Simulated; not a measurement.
Run this with the program through its Python package and show what comes out.

`run_bde.py`
```python
# -*- coding: utf-8 -*-
"""Cost of removing each kind of hydrogen from C3H3NTe, fragments frozen."""

import dft as az


def energy_of(molecule, charge=0, unpaired=0):
    calc = (
        molecule.calculation()
        .basis(gaussian="def2-SVP")
        .functional("r2scan0")
    )
    if charge:
        calc = calc.charge(charge)
    if unpaired:
        calc = calc.spin("collinear", total=unpaired)
    report = calc.run(threads=1).report
    if report["published_state_doubts"]:
        print("  doubts:", report["published_state_doubts"])
    return report["free_energy_ev"]

def without(molecule, index):
    rest = az.Crystal.molecule()
    for i, site in enumerate(molecule.cartesian_sites):
        if i != index:
            rest = rest.atom(site.symbol, site.position_ang)
    return rest

geometry_ang = [
    ("C", (0.9071, 0.9531, 2.0428)),
    ("C", (0.8916, 0.0955, 1.229)),
    ("Te", (0.9243, -1.4594, -0.1751)),
    ("C", (-0.1884, -0.3245, -1.4864)),
    ("N", (-1.5383, -0.4279, -1.4449)),
    ("H", (0.8261, 1.8039, 2.7331)),
    ("H", (0.2295, 0.3224, -2.2066)),
    ("H", (-1.9598, -1.0201, -0.7478)),
]
mol = az.Crystal.molecule()
for symbol, xyz in geometry_ang:
    mol = mol.atom(symbol, xyz)

whole = energy_of(mol, 0)
hydrogen = energy_of(az.Crystal.molecule().atom("H", (0, 0, 0)), 0, 1)
print(f"E(molecule) = {whole:.5f} eV, E(H) = {hydrogen:.5f} eV")
for index in [5, 6, 7]:
    radical = energy_of(without(mol, index), 0, 1)
    print(f"H{index}: homolysis {23.060548 * (radical + hydrogen - whole):.1f} kcal/mol")
    anion = energy_of(without(mol, index), -1)
    print(f"H{index}: loss of a proton {23.060548 * (anion - whole):.1f} kcal/mol")
```

```console
$ python run_bde.py
E(molecule) = -11933.77356 eV, E(H) = -13.58464 eV
H5: homolysis 133.6 kcal/mol
H5: loss of a proton 382.3 kcal/mol
H6: homolysis 104.4 kcal/mol
H6: loss of a proton 386.5 kcal/mol
H7: homolysis 88.7 kcal/mol
H7: loss of a proton 384.3 kcal/mol
```

Caveats:
- Total energies depend on the basis set; only differences at equal settings carry meaning.
- The geometry is a force-field or estimated start, not a minimum of this method, and the basis set is short of its limit. All parts are taken at fixed geometry, without zero-point energy.
- def2 sets replace the cores of elements past krypton by effective core potentials.
- The expectation value of S² is noticeably off S(S+1) in at least one run, so that state is spin-contaminated.
- The spin-orbit lowering of heavy atoms is left out.
- Anions want diffuse functions, which this basis lacks.
- Finished in 97 s on 1 thread of Arm Neoverse V1, with other jobs on the host, peak memory 0.37 GiB.
